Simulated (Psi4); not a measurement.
# SiHOF2 (SMILES O[Si](F)F) at U-mPW1B95/aug-cc-pCVDZ (density fitting), part 2 of 2

Psi4 1.11. The steps go on from the part before.

### 3 The singlet anion at the same level

File job.py:

```python
import psi4

psi4.set_memory(1600000000)
psi4.set_num_threads(1)
psi4.set_output_file('psi4.out', False)

m = psi4.geometry("""
-1 1
O      0.144800     1.087900    -0.214100
Si    -0.086900    -0.365800     0.478600
F      1.362100    -0.934000     0.772500
F     -0.797000    -1.371300    -0.531000
H     -0.623100     1.583200    -0.506000
units angstrom
symmetry c1
no_reorient
no_com
""")

psi4.set_options({
    'basis': 'aug-cc-pCVDZ',
    'reference': 'uks',
})

result = psi4.gradient("mpw1b95", molecule=m)
print('gradient / Eh bohr^-1')
print(result.np.round(6))
```

Started as:

```
python job.py
```

psi4.out:

```text
Psi4 1.11 release

gradient() will perform analytic gradient computation.

   => Loading Basis Set <=

    Name: AUG-CC-PCVDZ
    Role: ORBITAL
    Keyword: BASIS

         ---------------------------------------------------------
                                   SCF
                              UKS Reference
                        1 Threads,   1525 MiB Core
         ---------------------------------------------------------

  ==> Geometry <==

    Molecular point group: c1
    Full point group: C1

    Geometry (in Angstrom), charge = -1, multiplicity = 1:

       Center              X                  Y                   Z               Mass
    ------------   -----------------  -----------------  -----------------  -----------------
         O            0.144800000000     1.087900000000    -0.214100000000    15.994914619570
         SI          -0.086900000000    -0.365800000000     0.478600000000    27.976926534650
         F            1.362100000000    -0.934000000000     0.772500000000    18.998403162730
         F           -0.797000000000    -1.371300000000    -0.531000000000    18.998403162730
         H           -0.623100000000     1.583200000000    -0.506000000000     1.007825032230

  Running in c1 symmetry.

  Rotational constants: A =      0.24314  B =      0.19456  C =      0.11730 [cm^-1]
  Rotational constants: A =   7289.22949  B =   5832.83181  C =   3516.46522 [MHz]
  Nuclear repulsion =  177.109287461459019

  Charge       = -1
  Multiplicity = 1
  Electrons    = 42
  Nalpha       = 21
  Nbeta        = 21

  ==> Algorithm <==

  SCF Algorithm Type is DF.
  DIIS enabled.
  MOM disabled.
  Fractional occupation disabled.
  Guess Type is SAD.
  Energy threshold   = 1.00e-08
  Density threshold  = 1.00e-08
  Integral threshold = 1.00e-12

  ==> Primary Basis <==

  Basis Set: AUG-CC-PCVDZ
    Blend: AUG-CC-PCVDZ
    Number of shells: 52
    Number of basis functions: 126
    Number of Cartesian functions: 135
    Spherical Harmonics?: true
    Max angular momentum: 2

  ==> DFT Potential <==

   => LibXC <=

    Version 7.1.2

   => Composite Functional: MPW1B95 <=

    mPW1B95 Hyb-GGA Exchange-Correlation Functional

    Deriv               =              1
    GGA                 =           TRUE
    Meta                =           TRUE

    Exchange Hybrid     =           TRUE
    MP2 Hybrid          =          FALSE

   => Exchange Functionals <=

    0.6900   mPW91 of Adamo & Barone

   => Exact (HF) Exchange <=

    0.3100               HF

   => Correlation Functionals <=

    1.0000   Becke correlation 95

   => LibXC Density Thresholds  <==

    XC_HYB_MGGA_XC_MPW1B95:  1.00E-14

   => Molecular Quadrature <=

    Radial Scheme          =       TREUTLER
    Pruning Scheme         =           NONE
    Nuclear Scheme         =       TREUTLER

    Blocking Scheme        =         OCTREE
    BS radius alpha        =              1
    Pruning alpha          =              1
    Radial Points          =             75
    Spherical Points       =            302
    Total Points           =         110224
    Total Blocks           =            868
    Max Points             =            256
    Max Functions          =            118
    Weights Tolerance      =       1.00E-15

   => Loading Basis Set <=

    Name: (AUG-CC-PCVDZ AUX)
    Role: JKFIT
    Keyword: DF_BASIS_SCF

  ==> Integral Setup <==

  DFHelper Memory: AOs need 0.047 GiB; user supplied 0.345 GiB.
  SCF_SUBTYPE=INCORE selected. In-core MEM_DF algorithm will be used.
  Using in-core AOs.

  ==> MemDFJK: Density-Fitted J/K Matrices <==

    J tasked:                   Yes
    K tasked:                   Yes
    wK tasked:                   No
    Memory [MiB]:               353
    Algorithm:                 Core
    Schwarz Cutoff:           1E-12
    Mask sparsity (%):       3.3510
    Fitting Condition:        1E-10

   => Auxiliary Basis Set <=

  Basis Set: (AUG-CC-PCVDZ AUX)
    Blend: DEF2-UNIVERSAL-JKFIT
    Number of shells: 119
    Number of basis functions: 377
    Number of Cartesian functions: 454
    Spherical Harmonics?: true
    Max angular momentum: 4

  Cached 100.0% of DFT collocation blocks in 0.773 [GiB].

  Minimum eigenvalue in the overlap matrix is 8.0056022251E-04.
  Reciprocal condition number of the overlap matrix is 1.1668649985E-04.
    Using symmetric orthogonalization.

  ==> Pre-Iterations <==

  SCF Guess: Superposition of Atomic Densities via on-the-fly atomic UHF (no occupation information).

   -------------------------
    Irrep   Nso     Nmo
   -------------------------
     A        126     126
   -------------------------
    Total     126     126
   -------------------------

  ==> Iterations <==

                           Total Energy        Delta E     RMS |[F,P]|

   @DF-UKS iter SAD:  -564.50946669178279   -5.64509e+02   0.00000e+00
   @DF-UKS iter   1:  -564.82301814651885   -3.13551e-01   7.57615e-03 DIIS/ADIIS
   @DF-UKS iter   2:  -563.92084857568852    9.02170e-01   1.31491e-02 DIIS/ADIIS
   @DF-UKS iter   3:  -565.15138582028692   -1.23054e+00   1.22454e-03 DIIS/ADIIS
   @DF-UKS iter   4:  -565.15769443650754   -6.30862e-03   1.01746e-03 DIIS/ADIIS
   @DF-UKS iter   5:  -565.16283416785654   -5.13973e-03   1.59363e-04 DIIS/ADIIS
   @DF-UKS iter   6:  -565.16298568395530   -1.51516e-04   6.63833e-05 DIIS
   @DF-UKS iter   7:  -565.16301115091005   -2.54670e-05   1.95076e-05 DIIS
   @DF-UKS iter   8:  -565.16301433521539   -3.18431e-06   2.83964e-06 DIIS
   @DF-UKS iter   9:  -565.16301437592006   -4.07047e-08   1.77556e-06 DIIS
   @DF-UKS iter  10:  -565.16301439228698   -1.63669e-08   2.69458e-07 DIIS
   @DF-UKS iter  11:  -565.16301439292977   -6.42785e-10   4.67386e-08 DIIS
   @DF-UKS iter  12:  -565.16301439294932   -1.95541e-11   7.79345e-09 DIIS
  Energy and wave function converged.

  ==> Post-Iterations <==

   Electrons on quadrature grid:
      Nalpha   =   20.9999774467 ; deviation = -2.255e-05
      Nbeta    =   20.9999774467 ; deviation = -2.255e-05
      Ntotal   =   41.9999548933 ; deviation = -4.511e-05

   @Spin Contamination Metric:   4.973799150E-14
   @S^2 Expected:                0.000000000E+00
   @S^2 Observed:                4.973799150E-14
   @S   Expected:                0.000000000E+00
   @S   Observed:                0.000000000E+00

    Orbital Energies [Eh]
    ---------------------

    Alpha Occupied:

       1A    -66.322833     2A    -24.717012     3A    -24.714130
       4A    -19.156935     5A     -5.226879     6A     -3.552544
       7A     -3.551592     8A     -3.547709     9A     -1.061420
      10A     -1.042828    11A     -0.875437    12A     -0.420592
      13A     -0.356990    14A     -0.329301    15A     -0.295862
      16A     -0.282549    17A     -0.267255    18A     -0.255894
      19A     -0.226611    20A     -0.188896    21A      0.015999

    Alpha Virtual:

      22A      0.119222    23A      0.148421    24A      0.149750
      25A      0.153676    26A      0.207043    27A      0.249262
      28A      0.267057    29A      0.287009    30A      0.293894
      31A      0.301939    32A      0.313013    33A      0.325540
      34A      0.344746    35A      0.359412    36A      0.386242
      37A      0.393844    38A      0.405583    39A      0.416800
      40A      0.432660    41A      0.443908    42A      0.474428
      43A      0.481342    44A      0.492945    45A      0.534751
      46A      0.551143    47A      0.576443    48A      0.595016
      49A      0.644988    50A      0.675659    51A      0.690981
      52A      0.759486    53A      0.772736    54A      0.781898
      55A      0.811117    56A      0.844630    57A      0.929233
      58A      0.974371    59A      1.020725    60A      1.055098
      61A      1.129035    62A      1.185899    63A      1.229465
      64A      1.331143    65A      1.337468    66A      1.376722
      67A      1.405503    68A      1.455512    69A      1.487646
      70A      1.515189    71A      1.529485    72A      1.548301
      73A      1.573206    74A      1.577046    75A      1.587999
      76A      1.600295    77A      1.643494    78A      1.672283
      79A      1.846726    80A      1.875568    81A      1.958231
      82A      2.058925    83A      2.111828    84A      2.125739
      85A      2.257090    86A      2.341675    87A      2.564502
      88A      2.703509    89A      2.904562    90A      2.933367
      91A      3.487515    92A      3.490385    93A      3.525589
      94A      3.556064    95A      4.005782    96A      4.655237
      97A      4.673739    98A      4.677455    99A      4.712667
     100A      4.791373   101A      4.811568   102A      4.817913
     103A      4.825251   104A      4.849979   105A      4.853788
     106A      6.764230   107A      7.276114   108A      7.396175
     109A     10.002056   110A     10.004454   111A     10.007943
     112A     10.029389   113A     10.040607   114A     11.287249
     115A     33.887341   116A     38.397584   117A     38.600354
     118A     39.029477   119A     42.315245   120A     42.379091
     121A     47.812688   122A     47.854114   123A     47.855902
     124A     47.933725   125A     48.237646   126A     48.263563

    Beta Occupied:

       1A    -66.322833     2A    -24.717012     3A    -24.714130
       4A    -19.156935     5A     -5.226879     6A     -3.552544
       7A     -3.551592     8A     -3.547709     9A     -1.061420
      10A     -1.042828    11A     -0.875437    12A     -0.420592
      13A     -0.356990    14A     -0.329301    15A     -0.295862
      16A     -0.282549    17A     -0.267255    18A     -0.255894
      19A     -0.226611    20A     -0.188896    21A      0.015999

    Beta Virtual:

      22A      0.119222    23A      0.148421    24A      0.149750
      25A      0.153676    26A      0.207043    27A      0.249262
      28A      0.267057    29A      0.287009    30A      0.293894
      31A      0.301939    32A      0.313013    33A      0.325540
      34A      0.344746    35A      0.359412    36A      0.386242
      37A      0.393844    38A      0.405583    39A      0.416800
      40A      0.432660    41A      0.443908    42A      0.474428
      43A      0.481342    44A      0.492945    45A      0.534751
      46A      0.551143    47A      0.576443    48A      0.595016
      49A      0.644988    50A      0.675659    51A      0.690981
      52A      0.759486    53A      0.772736    54A      0.781898
      55A      0.811117    56A      0.844630    57A      0.929233
      58A      0.974371    59A      1.020725    60A      1.055098
      61A      1.129035    62A      1.185899    63A      1.229465
      64A      1.331143    65A      1.337468    66A      1.376722
      67A      1.405503    68A      1.455512    69A      1.487646
      70A      1.515189    71A      1.529485    72A      1.548301
      73A      1.573206    74A      1.577046    75A      1.587999
      76A      1.600295    77A      1.643494    78A      1.672283
      79A      1.846726    80A      1.875568    81A      1.958231
      82A      2.058925    83A      2.111828    84A      2.125739
      85A      2.257090    86A      2.341675    87A      2.564502
      88A      2.703509    89A      2.904562    90A      2.933367
      91A      3.487515    92A      3.490385    93A      3.525589
      94A      3.556064    95A      4.005782    96A      4.655237
      97A      4.673739    98A      4.677455    99A      4.712667
     100A      4.791373   101A      4.811568   102A      4.817913
     103A      4.825251   104A      4.849979   105A      4.853788
     106A      6.764230   107A      7.276114   108A      7.396175
     109A     10.002056   110A     10.004454   111A     10.007943
     112A     10.029389   113A     10.040607   114A     11.287249
     115A     33.887341   116A     38.397584   117A     38.600354
     118A     39.029477   119A     42.315245   120A     42.379091
     121A     47.812688   122A     47.854114   123A     47.855902
     124A     47.933725   125A     48.237646   126A     48.263563

    Final Occupation by Irrep:
              A
    DOCC [    21 ]
    SOCC [     0 ]
    NA   [    21 ]
    NB   [    21 ]

  @DF-UKS Final Energy:  -565.16301439294932

   => Energetics <=

    Nuclear Repulsion Energy =            177.1092874614590187
    One-Electron Energy =               -1145.9809798978244544
    Two-Electron Energy =                 439.5545934531031094
    DFT Exchange-Correlation Energy =     -35.8459154096869810
    Empirical Dispersion Energy =           0.0000000000000000
    VV10 Nonlocal Energy =                  0.0000000000000000
    Total Energy =                       -565.1630143929494352

  UHF NO Occupations:
  HONO-2 :   19  A 2.0000000
  HONO-1 :   20  A 2.0000000
  HONO-0 :   21  A 2.0000000
  LUNO+0 :   22  A 0.0000000
  LUNO+1 :   23  A 0.0000000
  LUNO+2 :   24  A 0.0000000
  LUNO+3 :   25  A 0.0000000

Computation Completed

Properties will be evaluated at   0.000000,   0.000000,   0.000000 [a0]

Properties computed using the SCF density matrix

 Multipole Moments:

 ------------------------------------------------------------------------------------
     Multipole            Electronic (a.u.)      Nuclear  (a.u.)        Total (a.u.)
 ------------------------------------------------------------------------------------

 L = 1.  Multiply by 2.5417464519 to convert [e a0] to [Debye]
 Dipole X            :         -8.1491565            8.3234877            0.1743312
 Dipole Y            :         30.3548089          -29.4466573            0.9081515
 Dipole Z            :        -14.0145519           12.5763163           -1.4382355
 Magnitude           :                                                    1.7098690

 ------------------------------------------------------------------------------------

	total time  =         13 seconds =       0.22 minutes

         ------------------------------------------------------------
                                   SCF GRAD
         ------------------------------------------------------------

  ==> Geometry <==

    Molecular point group: c1
    Full point group: C1

    Geometry (in Angstrom), charge = -1, multiplicity = 1:

       Center              X                  Y                   Z               Mass
    ------------   -----------------  -----------------  -----------------  -----------------
         O            0.144800000000     1.087900000000    -0.214100000000    15.994914619570
         SI          -0.086900000000    -0.365800000000     0.478600000000    27.976926534650
         F            1.362100000000    -0.934000000000     0.772500000000    18.998403162730
         F           -0.797000000000    -1.371300000000    -0.531000000000    18.998403162730
         H           -0.623100000000     1.583200000000    -0.506000000000     1.007825032230

  Nuclear repulsion =  177.109287461459019

  ==> Basis Set <==

  Basis Set: AUG-CC-PCVDZ
    Blend: AUG-CC-PCVDZ
    Number of shells: 52
    Number of basis functions: 126
    Number of Cartesian functions: 135
    Spherical Harmonics?: true
    Max angular momentum: 2

  ==> DFJKGrad: Density-Fitted SCF Gradients <==

    Gradient:                    1
    J tasked:                  Yes
    K tasked:                  Yes
    wK tasked:                  No
    Integrals threads:           1
    Memory [MiB]:             1144
    Schwarz Cutoff:          1E-12
    Fitting Condition:       1E-10

   => Auxiliary Basis Set <=

  Basis Set: (AUG-CC-PCVDZ AUX)
    Blend: DEF2-UNIVERSAL-JKFIT
    Number of shells: 119
    Number of basis functions: 377
    Number of Cartesian functions: 454
    Spherical Harmonics?: true
    Max angular momentum: 4

  ==> DFT Potential <==

   => LibXC <=

    Version 7.1.2

   => Composite Functional: MPW1B95 <=

    mPW1B95 Hyb-GGA Exchange-Correlation Functional

    Deriv               =              1
    GGA                 =           TRUE
    Meta                =           TRUE

    Exchange Hybrid     =           TRUE
    MP2 Hybrid          =          FALSE

   => Exchange Functionals <=

    0.6900   mPW91 of Adamo & Barone

   => Exact (HF) Exchange <=

    0.3100               HF

   => Correlation Functionals <=

    1.0000   Becke correlation 95

   => LibXC Density Thresholds  <==

    XC_HYB_MGGA_XC_MPW1B95:  1.00E-14

   => Molecular Quadrature <=

    Radial Scheme          =       TREUTLER
    Pruning Scheme         =           NONE
    Nuclear Scheme         =       TREUTLER

    Blocking Scheme        =         OCTREE
    BS radius alpha        =              1
    Pruning alpha          =              1
    Radial Points          =             75
    Spherical Points       =            302
    Total Points           =         110224
    Total Blocks           =            868
    Max Points             =            256
    Max Functions          =            118
    Weights Tolerance      =       1.00E-15

  -Total Gradient:
     Atom            X                  Y                   Z
    ------   -----------------  -----------------  -----------------
       1       -0.024798446253    -0.044898144169     0.043100754064
       2        0.075503913359    -0.015770290962    -0.103431160909
       3       -0.061586127614     0.019490100144     0.010103075871
       4        0.010504323002     0.036073696635     0.054199100120
       5        0.000320577383     0.005448670420    -0.003735247090

	total time  =          2 seconds =       0.03 minutes
```

On the terminal:

```text
gradient / Eh bohr^-1
[[-0.024798 -0.044898  0.043101]
 [ 0.075504 -0.01577  -0.103431]
 [-0.061586  0.01949   0.010103]
 [ 0.010504  0.036074  0.054199]
 [ 0.000321  0.005449 -0.003735]]
```

It took 16 s on 1 thread of AMD EPYC 9R45 (Zen 5), shared host; peak memory 1.1 GiB.

### 4 Summary of results

This closing draws on all 2 parts.

At U-mPW1B95/aug-cc-pCVDZ (density fitting):

| quantity | value |
| --- | --- |
| doublet SiHOF2: total energy | -565.11829 Eh |
| doublet SiHOF2: dipole moment | 2.44 D |
| doublet SiHOF2: HOMO energy (highest over α and β) | -7.30 eV |
| doublet SiHOF2: LUMO energy (lowest over α and β) | -3.07 eV |
| doublet SiHOF2: ⟨S²⟩ | 0.751 |
| doublet SiHOF2: largest force on an atom | 1.515 eV/Å |
| singlet anion: total energy | -565.16301 Eh |
| singlet anion: HOMO energy | 0.44 eV |
| singlet anion: LUMO energy | 3.24 eV |
| singlet anion: HOMO–LUMO gap (to an unbound level, set by the basis) | 2.81 eV |
| singlet anion: largest force on an atom | 6.635 eV/Å |
| vertical electron affinity (to the singlet anion) | 1.217 eV |

**Reading.** At fixed nuclei the extra electron is bound by 1.22 eV (28 kcal/mol). The largest force (doublet SiHOF2) is 1.51 eV/Å: the shape isn't a stationary point for this species at this level. The HOMO (singlet anion) lies at positive energy, 0.44 eV; only total energies tell whether the electron is bound.
